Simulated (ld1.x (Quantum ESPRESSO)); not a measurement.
# Au: generating and testing a TM potential

Do these settings give a usable potential? It is generated, then checked for transferability, scattering, ghosts and hardness.

Method: ld1.x (Quantum ESPRESSO) 7.5, PBE, scalar-relativistic.

## Step 1: Starting point

The settings as typed:

```json
{
  "element": "gold (Au, Z = 79)",
  "type": "norm-conserving Troullier–Martins (Kleinman–Bylander form)",
  "frozen core": "[Kr] 4d10 4f14",
  "valence charge": "19",
  "reference configuration": "5s2 5p6 5d10 6s1 6p0",
  "partial waves": "5p (bound): rc 1.00 bohr; 5d (bound): rc 1.60 bohr; 5s (bound): rc 0.90 bohr",
  "occupied shells without a wave": "6s",
  "local potential": "the s channel",
  "core correction": "Bessel-smoothed model core, default radius (core density twice the valence density)"
}
```

The outer shells as boxes (Hund's rule for the drawing; the calculation is spin-unpolarised):

```
[Kr] core
4d [↑↓][↑↓][↑↓][↑↓][↑↓]
4f [↑↓][↑↓][↑↓][↑↓][↑↓][↑↓][↑↓]
5s [↑↓]
5p [↑↓][↑↓][↑↓]
5d [↑↓][↑↓][↑↓][↑↓][↑↓]
6s [↑ ]
6p [  ][  ][  ]
```

## Step 2: Generating the potential

Au.in

```
 &input
   title='Au', zed=79., rel=1, dft='PBE', iswitch=3,
   config='[Xe] 4f14 5d10 6s1 6p0',
   nld=3, rlderiv=1.75, eminld=-10.0, emaxld=5.0, deld=0.04
 /
 &inputp
   pseudotype=2, tm=.true., lloc=0,
   nlcc=.true., new_core_ps=.true.,
   file_pseudopw='Au.UPF', file_wfcaegen='ae.wfc', file_wfcncgen='nc.wfc', file_beta='beta', file_chi='chi'
 /
3
5P  2  1   6.00   0.00  1.00  1.00  0.0
5D  3  2  10.00   0.00  1.60  1.60  0.0
5S  1  0   2.00   0.00  0.90  0.90  0.0
 &test
   configts(1)='5s2 5p6 5d10 6s1 6p0'
 /
```

Started as:

```bash
$ ld1.x < Au.in > Au.out
```

Output in Au.out (without the banner and most projector matrices):

```text
     Program LD1 v.7.5
     --------------------------- All-electron run ----------------------------

     Au
     scalar relativistic calculation

     atomic number is 79.00
     dft =PBE   lsd =0 sic =0 latt =0  beta=0.20 tr2=1.0E-14
     Exchange-correlation= PBE
                           (   1   4   3   4   0   0   0)
     mesh =1279 r(mesh) = 100.03820 a.u. xmin = -7.00 dx = 0.01250
     1 Ry =  13.60569312 eV, c = 137.03599908

     n l     nl                  e(Ry)          e(Ha)          e(eV)
     1 0     1S 1( 2.00)     -5937.8510     -2968.9255    -80788.5789
     2 0     2S 1( 2.00)     -1047.6448      -523.8224    -14253.9334
     2 1     2P 1( 6.00)      -905.5357      -452.7678    -12320.4405
     3 0     3S 1( 2.00)      -247.2699      -123.6349     -3364.2783
     3 1     3P 1( 6.00)      -206.0597      -103.0298     -2803.5848
     4 0     4S 1( 2.00)       -53.6700       -26.8350      -730.2170
     4 1     4P 1( 6.00)       -40.1602       -20.0801      -546.4072
     3 2     3D 1(10.00)      -162.0868       -81.0434     -2205.3027
     5 0     5S 1( 2.00)        -7.9649        -3.9825      -108.3683
     5 1     5P 1( 6.00)        -4.3939        -2.1969       -59.7817
     4 2     4D 1(10.00)       -23.9531       -11.9765      -325.8979
     4 3     4F 1(14.00)        -5.9624        -2.9812       -81.1221
     5 2     5D 1(10.00)        -0.5054        -0.2527        -6.8769
     6 0     6S 1( 1.00)        -0.4235        -0.2117        -5.7619
     6 1     6P 1( 0.00)        -0.0566        -0.0283        -0.7702

     final scf error:  3.7E-15 reached in  36 iterations

     Etot =  -38023.750736 Ry,  -19011.875368 Ha, -517339.483893 eV

     Ekin =   42555.914499 Ry,   21277.957249 Ha,  579002.713236 eV
     Encl =  -94627.523971 Ry,  -47313.761986 Ha,-1287473.052139 eV
     Eh   =   14772.435361 Ry,    7386.217681 Ha,  200989.222207 eV
     Exc  =    -724.576625 Ry,    -362.288312 Ha,   -9858.367198 eV

     normalization and overlap integrals

     s(1S/1S) =  1.000000  <r> =   0.0169  <r2> =    0.0004  r(max) =   0.0104
     s(2S/2S) =  1.000000  <r> =   0.0711  <r2> =    0.0060  r(max) =   0.0604
     s(2P/2P) =  1.000000  <r> =   0.0642  <r2> =    0.0050  r(max) =   0.0501
     s(3S/3S) =  1.000000  <r> =   0.1838  <r2> =    0.0386  r(max) =   0.1704
     s(3P/3P) =  1.000000  <r> =   0.1851  <r2> =    0.0397  r(max) =   0.1683
     s(4S/4S) =  1.000000  <r> =   0.4070  <r2> =    0.1869  r(max) =   0.3841
     s(4P/4P) =  1.000000  <r> =   0.4335  <r2> =    0.2136  r(max) =   0.4038
     s(3D/3D) =  1.000000  <r> =   0.1677  <r2> =    0.0329  r(max) =   0.1378
     s(5S/5S) =  1.000000  <r> =   0.9270  <r2> =    0.9644  r(max) =   0.8441
     s(5P/5P) =  1.000000  <r> =   1.0731  <r2> =    1.3040  r(max) =   0.9565
     s(4D/4D) =  1.000000  <r> =   0.4584  <r2> =    0.2428  r(max) =   0.4088
     s(4F/4F) =  1.000000  <r> =   0.4987  <r2> =    0.3015  r(max) =   0.3746
     s(5D/5D) =  1.000000  <r> =   1.6193  <r2> =    3.1846  r(max) =   1.2129
     s(6S/6S) =  1.000000  <r> =   2.8675  <r2> =    9.5123  r(max) =   2.3234
     s(6P/6P) =  1.000000  <r> =   5.0740  <r2> =   31.4105  r(max) =   3.6439

     ------------------------ End of All-electron run ------------------------

     --------------------- Generating NC pseudopotential ---------------------

      Generating local pot.: lloc=0, matching radius rcloc =   0.9000

      Computing core charge for nlcc:

       r > 0.74 : true rho core
      Core charge pseudized with two Bessel functions
      Integrated core pseudo-charge :  32.93

      Wfc   5P  rcut= 1.006  Using Troullier-Martins method

      Wfc   5D  rcut= 1.617  Using Troullier-Martins method

     ------------------- End of pseudopotential generation -------------------

     [... the all-electron block is printed once more ...]


     Computing logarithmic derivative in   1.75386
     Computing logarithmic derivative in   1.75386
     Computing the partial wave expansion
       no projector for channel:   0
     R is outside the sphere for l=    1 j= 0.00
     R is outside the sphere for l=    2 j= 0.00

     ---------------------- Testing the pseudopotential ----------------------

     Au
     scalar relativistic calculation

     atomic number is 79.00   valence charge is 19.00
     dft =PBE   lsd =0 sic =0 latt =0  beta=0.20 tr2=1.0E-14
     mesh =1279 r(mesh) = 100.03820 xmin = -7.00 dx = 0.01250

     n l     nl             e AE (Ry)        e PS (Ry)    De AE-PS (Ry)
     1 0     5S   1( 2.00)       -7.96492       -7.96515        0.00023
     2 1     5P   1( 6.00)       -4.39388       -4.39398        0.00010
     3 2     5D   1(10.00)       -0.50544       -0.50545        0.00000
     2 0     6S   1( 1.00)       -0.42349       -0.43248        0.00899  !
     3 1     6P   1( 0.00)       -0.05661       -0.05737        0.00076

     eps = 3.0E-15  iter = 12

     Etot =  -38023.750736 Ry,  -19011.875368 Ha, -517339.483893 eV
     Etotps =  -420.668009 Ry,    -210.334004 Ha,   -5723.479833 eV

     Ekin =      87.587298 Ry,      43.793649 Ha,    1191.685900 eV
     Encl =    -570.190104 Ry,    -285.095052 Ha,   -7757.831583 eV
     Ehrt =     232.457101 Ry,     116.228551 Ha,    3162.739982 eV
     Ecxc =    -178.701483 Ry,     -89.350742 Ha,   -2431.357544 eV
     (Ecc =    -146.404588 Ry,     -73.202294 Ha,   -1991.935895 eV)
     Epseu=       8.179180 Ry,       4.089590 Ha,     111.283413 eV

     ---------------------- End of pseudopotential test ----------------------
```

Wall time 1.6 s (1 thread of Neoverse-V2, shared host). (Generation and the later configuration tests together.)

All-electron and pseudo partial waves u(r) = r·R(r), from the program's wave files:

```
r (bohr)    5p AE   5p PS    5s AE   5s PS
   0.080   0.0835  0.0100   0.0061  0.0411
   0.160   0.3497  0.0406   0.4037  0.0900
   0.240  -0.2304  0.0936  -0.3218  0.1554
   0.320  -0.5940  0.1715  -0.6934  0.2478
   0.400  -0.5158  0.2773  -0.4805  0.3780
   0.480  -0.1779  0.4120   0.0082  0.5513
   0.560   0.2262  0.5714   0.5065  0.7588
   0.640   0.5847  0.7434   0.8889  0.9702
   0.720   0.8529  0.9068   1.1254  1.1406
   0.800   1.0252  1.0368   1.2325  1.2335
   0.880   1.1135  1.1146   1.2417  1.2417
   0.960   1.1360  1.1360   1.1849  1.1849
   1.040   1.1109  1.1109   1.0886  1.0886
   1.120   1.0540  1.0540   0.9730  0.9730
   1.200   0.9780  0.9780   0.8519  0.8519
   1.280   0.8924  0.8924   0.7342  0.7342
   1.360   0.8037  0.8037   0.6250  0.6250
   1.440   0.7165  0.7165   0.5269  0.5269
   1.520   0.6337  0.6337   0.4406  0.4406
   1.600   0.5568  0.5568   0.3662  0.3662
   1.680   0.4866  0.4866   0.3028  0.3028
   1.760   0.4235  0.4235   0.2493  0.2493
   1.840   0.3672  0.3672   0.2045  0.2045
   1.920   0.3174  0.3174   0.1672  0.1672
   2.000   0.2737  0.2737   0.1363  0.1363
   2.080   0.2355  0.2355   0.1110  0.1110
```

## Step 3: Transferability test

Au.test.in

```
 &input
   title='Au', zed=79., rel=1, dft='PBE', iswitch=2,
   config='[Xe] 4f14 5d10 6s1 6p0'
 /
 &test
   file_pseudo='Au.UPF', nconf=8,
   configts(1)='5s2 5p6 5d10 6s1 6p0',
   configts(2)='5s2 5p6 5d10 6s0 6p0',
   configts(3)='5s2 5p6 5d9 6s0 6p0',
   configts(4)='5s2 5p6 5d8 6s0 6p0',
   configts(5)='5s2 5p6 5d9 6s1 6p0',
   configts(6)='5s1 5p6 5d10 6s1 6p0',
   configts(7)='5s2 5p6 5d9 6s1 6p1',
   configts(8)='5s2 5p6 5d9 6s2 6p0'
 /
```

Started as:

```bash
$ ld1.x < Au.test.in > Au.test.out
```

Au.test.out, the pseudopotential blocks:

```text
     ---------------------- Testing the pseudopotential ----------------------

     Au
     scalar relativistic calculation

     atomic number is 79.00   valence charge is 19.00
     dft =PBE   lsd =0 sic =0 latt =0  beta=0.20 tr2=1.0E-14
     mesh =1279 r(mesh) = 100.03820 xmin = -7.00 dx = 0.01250

     n l     nl             e AE (Ry)        e PS (Ry)    De AE-PS (Ry)
     1 0     5S   1( 2.00)       -7.96492       -7.96515        0.00023
     2 1     5P   1( 6.00)       -4.39388       -4.39398        0.00010
     3 2     5D   1(10.00)       -0.50544       -0.50545        0.00000
     2 0     6S   1( 1.00)       -0.42349       -0.43248        0.00899  !
     3 1     6P   1( 0.00)       -0.05661       -0.05737        0.00076

     eps = 3.1E-15  iter = 12

     Etot =  -38023.750736 Ry,  -19011.875368 Ha, -517339.483893 eV
     Etotps =  -420.668009 Ry,    -210.334004 Ha,   -5723.479833 eV

     Ekin =      87.587298 Ry,      43.793649 Ha,    1191.685900 eV
     Encl =    -570.190105 Ry,    -285.095052 Ha,   -7757.831584 eV
     Ehrt =     232.457101 Ry,     116.228551 Ha,    3162.739982 eV
     Ecxc =    -178.701483 Ry,     -89.350742 Ha,   -2431.357544 eV
     (Ecc =    -146.404588 Ry,     -73.202294 Ha,   -1991.935895 eV)
     Epseu=       8.179180 Ry,       4.089590 Ha,     111.283413 eV

     ---------------------- End of pseudopotential test ----------------------

     ---------------------- Testing the pseudopotential ----------------------

     Au
     [...]
     n l     nl             e AE (Ry)        e PS (Ry)    De AE-PS (Ry)
     1 0     5S   1( 2.00)       -8.59035       -8.60173        0.01139  !
     2 1     5P   1( 6.00)       -5.02315       -5.03340        0.01025  !
     3 2     5D   1(10.00)       -1.12658       -1.13597        0.00938  !
     2 0     6S   1( 0.00)       -0.97100       -0.99244        0.02144  !
     3 1     6P   1( 0.00)       -0.49333       -0.50771        0.01438  !

     eps = 1.3E-15  iter =  9

     Etot =  -38023.059216 Ry,  -19011.529608 Ha, -517330.075284 eV
     Etotps =  -419.961076 Ry,    -209.980538 Ha,   -5713.861527 eV
     dEtot_ae =       0.691520 Ry
     dEtot_ps =       0.706932 Ry,   Delta E=      -0.015412 Ry

     [...]
     ---------------------- End of pseudopotential test ----------------------

     ---------------------- Testing the pseudopotential ----------------------

     Au
     [...]
     n l     nl             e AE (Ry)        e PS (Ry)    De AE-PS (Ry)
     1 0     5S   1( 2.00)       -9.55530       -9.56924        0.01394  !
     2 1     5P   1( 6.00)       -5.97514       -5.98802        0.01288  !
     3 2     5D   1( 9.00)       -2.00902       -2.02171        0.01269  !
     2 0     6S   1( 0.00)       -1.67262       -1.70308        0.03046  !
     3 1     6P   1( 0.00)       -1.07406       -1.09606        0.02200  !

     eps = 4.7E-15  iter = 14

     Etot =  -38021.500442 Ry,  -19010.750221 Ha, -517308.867094 eV
     Etotps =  -418.390940 Ry,    -209.195470 Ha,   -5692.498741 eV
     dEtot_ae =       2.250293 Ry
     dEtot_ps =       2.277068 Ry,   Delta E=      -0.026775 Ry

     [...]
     ---------------------- End of pseudopotential test ----------------------

     ---------------------- Testing the pseudopotential ----------------------

     Au
     [...]
     n l     nl             e AE (Ry)        e PS (Ry)    De AE-PS (Ry)
     1 0     5S   1( 2.00)      -10.63193      -10.64750        0.01557  !
     2 1     5P   1( 6.00)       -7.03233       -7.04695        0.01462  !
     3 2     5D   1( 8.00)       -2.98610       -3.00117        0.01506  !
     2 0     6S   1( 0.00)       -2.44533       -2.48455        0.03922  !
     3 1     6P   1( 0.00)       -1.73688       -1.76587        0.02899  !

     eps = 2.9E-15  iter = 13

     Etot =  -38019.010518 Ry,  -19009.505259 Ha, -517274.989951 eV
     Etotps =  -415.886518 Ry,    -207.943259 Ha,   -5658.424338 eV
     dEtot_ae =       4.740217 Ry
     dEtot_ps =       4.781491 Ry,   Delta E=      -0.041273 Ry

     [...]
     ---------------------- End of pseudopotential test ----------------------

     ---------------------- Testing the pseudopotential ----------------------

     Au
     [...]
     n l     nl             e AE (Ry)        e PS (Ry)    De AE-PS (Ry)
     1 0     5S   1( 2.00)       -8.82866       -8.83186        0.00320
     2 1     5P   1( 6.00)       -5.24728       -5.25060        0.00332
     3 2     5D   1( 9.00)       -1.29887       -1.30278        0.00390
     2 0     6S   1( 1.00)       -1.05448       -1.07248        0.01800  !
     3 1     6P   1( 0.00)       -0.54241       -0.55132        0.00891  !

     eps = 4.0E-16  iter = 12

     Etot =  -38022.859664 Ry,  -19011.429832 Ha, -517327.360245 eV
     Etotps =  -419.774816 Ry,    -209.887408 Ha,   -5711.327331 eV
     dEtot_ae =       0.891072 Ry
     dEtot_ps =       0.893192 Ry,   Delta E=      -0.002121 Ry

     [...]
     ---------------------- End of pseudopotential test ----------------------

     ---------------------- Testing the pseudopotential ----------------------

     Au
     [...]
     n l     nl             e AE (Ry)        e PS (Ry)    De AE-PS (Ry)
     1 0     5S   1( 1.00)       -9.01718       -9.02993        0.01275  !
     2 1     5P   1( 6.00)       -5.39879       -5.40592        0.00713  !
     3 2     5D   1(10.00)       -1.37840       -1.38121        0.00280
     2 0     6S   1( 1.00)       -1.06590       -1.08581        0.01991  !
     3 1     6P   1( 0.00)       -0.54479       -0.55427        0.00948  !

     eps = 1.0E-16  iter = 12

     Etot =  -38015.281439 Ry,  -19007.640719 Ha, -517224.253243 eV
     Etotps =  -412.185407 Ry,    -206.092703 Ha,   -5608.068152 eV
     dEtot_ae =       8.469297 Ry
     dEtot_ps =       8.482602 Ry,   Delta E=      -0.013305 Ry

     [...]
     ---------------------- End of pseudopotential test ----------------------

     ---------------------- Testing the pseudopotential ----------------------

     Au
     [...]
     n l     nl             e AE (Ry)        e PS (Ry)    De AE-PS (Ry)
     1 0     5S   1( 2.00)       -8.33706       -8.33235       -0.00471
     2 1     5P   1( 6.00)       -4.75440       -4.75008       -0.00432
     3 2     5D   1( 9.00)       -0.80785       -0.80429       -0.00356
     2 0     6S   1( 1.00)       -0.59863       -0.60665        0.00802  !
     3 1     6P   1( 1.00)       -0.15364       -0.15060       -0.00304

     eps = 9.4E-15  iter = 16

     Etot =  -38023.199732 Ry,  -19011.599866 Ha, -517331.987110 eV
     Etotps =  -420.117250 Ry,    -210.058625 Ha,   -5715.986380 eV
     dEtot_ae =       0.551003 Ry
     dEtot_ps =       0.550759 Ry,   Delta E=       0.000245 Ry

     [...]
     ---------------------- End of pseudopotential test ----------------------

     ---------------------- Testing the pseudopotential ----------------------

     Au
     [...]
     n l     nl             e AE (Ry)        e PS (Ry)    De AE-PS (Ry)
     1 0     5S   1( 2.00)       -8.17975       -8.17268       -0.00706  !
     2 1     5P   1( 6.00)       -4.59597       -4.58993       -0.00604  !
     3 2     5D   1( 9.00)       -0.65775       -0.65310       -0.00465
     2 0     6S   1( 2.00)       -0.48970       -0.49608        0.00638  !
     3 1     6P   1( 0.00)       -0.08110       -0.07967       -0.00143

     eps = 7.2E-16  iter = 13

     Etot =  -38023.626286 Ry,  -19011.813143 Ha, -517337.790677 eV
     Etotps =  -420.553815 Ry,    -210.276907 Ha,   -5721.926142 eV
     dEtot_ae =       0.124449 Ry
     dEtot_ps =       0.114194 Ry,   Delta E=       0.010255 Ry

     [...]
     ---------------------- End of pseudopotential test ----------------------
```

Energies count from the reference configuration 5s2 5p6 5d10 6s1 6p0; the error is all-electron less pseudo.

```csv
valence configuration,charge,ΔE all-electron (eV),error AE − PS (meV)
5s2 5p6 5d10 6s0 6p0,+1,9.409,-210
5s2 5p6 5d9 6s0 6p0,+2,30.617,-364
5s2 5p6 5d8 6s0 6p0,+3,64.494,-562
5s2 5p6 5d9 6s1 6p0,+1,12.124,-29
5s1 5p6 5d10 6s1 6p0,+1,115.231,-181
5s2 5p6 5d9 6s1 6p1,0,7.497,+3.3
5s2 5p6 5d9 6s2 6p0,0,1.693,+140
```

## Step 4: Scattering by logarithmic derivatives

Taken from the files of the generation run. The phase is arctan(r·u′/u) with u = r·R, unwrapped, with energies in Ry. A pole is an energy at which the radial function vanishes at the test radius. The pseudo phase is shifted by a multiple of π to meet the all-electron one at the reference energy. Levels narrower than the energy grid can be missing from the poles. The last column is the largest difference on the grid between −1 and +1 Ry.

```tsv
channel	radius (bohr)	reference (Ry)	poles AE	poles PS	window around the reference with phases within 0.05 rad (Ry)	largest difference near zero (rad)
s	1.75	-7.96	-7.62	-7.62	below 0.6	0.062
p	1.75	-4.39	-3.58	-3.58	below 3.3	0.005
d	1.75	-0.51	1.78	1.76	the whole range	0.001
```

Phases (rad) along the scan:

```
E (Ry)    s AE    s PS    d AE    d PS
-10.00   1.310   1.310   1.382   1.382
 -9.52   1.275   1.275   1.376   1.376
 -9.04   1.205   1.205   1.370   1.370
 -8.56   0.949   0.948   1.364   1.364
 -8.08  -1.121  -1.122   1.357   1.356
 -7.60  -1.578  -1.578   1.349   1.348
 -7.12  -1.671  -1.671   1.339   1.339
 -6.64  -1.714  -1.714   1.329   1.329
 -6.16  -1.742  -1.743   1.317   1.317
 -5.68  -1.765  -1.765   1.303   1.302
 -5.20  -1.784  -1.785   1.286   1.286
 -4.72  -1.804  -1.804   1.266   1.265
 -4.24  -1.823  -1.824   1.240   1.239
 -3.76  -1.844  -1.846   1.207   1.206
 -3.28  -1.868  -1.870   1.161   1.161
 -2.80  -1.895  -1.897   1.096   1.095
 -2.32  -1.927  -1.930   0.993   0.992
 -1.84  -1.966  -1.971   0.808   0.807
 -1.36  -2.015  -2.022   0.427   0.425
 -0.88  -2.079  -2.090  -0.292  -0.293
 -0.40  -2.166  -2.183  -0.924  -0.924
  0.08  -2.289  -2.317  -1.232  -1.232
  0.56  -2.472  -2.520  -1.388  -1.389
  1.04  -2.748  -2.826  -1.481  -1.482
  1.52  -3.128  -3.236  -1.544  -1.545
  2.00  -3.541  -3.648  -1.591  -1.593
  2.48  -3.873  -3.957  -1.629  -1.631
  2.96  -4.099  -4.161  -1.662  -1.665
  3.44  -4.250  -4.296  -1.692  -1.696
  3.92  -4.353  -4.390  -1.722  -1.726
  4.40  -4.427  -4.458  -1.752  -1.757
  4.88  -4.483  -4.510  -1.784  -1.792
```

## Step 5: Plane-wave convergence, by spherical Bessel functions

This step uses the generator's waves and projectors in a separate script. Basis: spherical Bessel functions vanishing at 20 bohr, q² up to the cutoff; potential fixed at the reference.

All-electron valence levels (Ry): 5p -4.3939, 6p -0.0566, 5d -0.5054, 5s -7.9649, 6s -0.4235. The lowest levels of each channel (Ry) by cutoff; the last column sums, over occupied levels, occupation times the distance from the level at 400 Ry. A positive value at high cutoff is not a bound level.

```
cutoff (Ry)     p #1     p #2     d #1     s #1     s #2    f #1  Σ f·Δε (mRy)
          8  -2.8406  -0.0129   0.0511  -6.0375  -0.2593  0.1147       18915.2
         18  -4.0893  -0.0464  -0.3067  -6.4469  -0.2835  0.1147        7001.6
         35  -4.1823  -0.0498  -0.4970  -7.5712  -0.3803  0.1147        2194.7
         55  -4.3441  -0.0551  -0.5053  -7.8695  -0.4231  0.1147         501.4
         80  -4.3854  -0.0571  -0.5054  -7.8837  -0.4247  0.1147         222.7
        120  -4.3901  -0.0572  -0.5055  -7.9520  -0.4307  0.1147          51.6
        160  -4.3936  -0.0573  -0.5055  -7.9615  -0.4322  0.1147           9.8
        200  -4.3937  -0.0573  -0.5055  -7.9629  -0.4323  0.1147           6.5
        260  -4.3940  -0.0573  -0.5055  -7.9649  -0.4325  0.1147           0.7
        350  -4.3940  -0.0573  -0.5055  -7.9651  -0.4325  0.1147           0.2
        400  -4.3940  -0.0573  -0.5055  -7.9652  -0.4325  0.1147           0.0
```

The sum stays within 10 mRy from 160 Ry and within 1 mRy from 260 Ry. The sum leaves out empty levels, which can need more. Ghost test: no level below the all-electron spectrum of its channel (p, d, s, f tested).

## Step 6: Results

| quantity | value |
| --- | --- |
| cutoffs for 10 and 1 mRy, occupied levels | 160 Ry and 260 Ry |
| bound ghosts | none found |
| largest miss of a reference level | 122 meV (6s) |
| largest test error (AE − PS) | -562 meV, for 5s2 5p6 5d8 6s0 6p0 |
| largest phase difference near zero energy, channels read | 0.062 rad |

Already in the reference configuration the 6s level is off by 122 meV; it has no partial wave or projector of its own. By total energies transferability is poor: the largest error is 562 meV on 64.5 eV, for 5s2 5p6 5d8 6s0 6p0. That test lies far up in energy; among those under 40 eV, nearer to bonding, the largest error is 364 meV. By its cutoff, 160 Ry for the looser tolerance, it is very hard. The slowest occupied level is 5s: taken alone it needs 230 Ry to come within 1 mRy, against 160 Ry for 5p. No bound ghost shows below the valence levels. Of the channels read, s scatters worst near zero energy, by up to 0.06 rad. All of this concerns the isolated atom, not yet a solid.
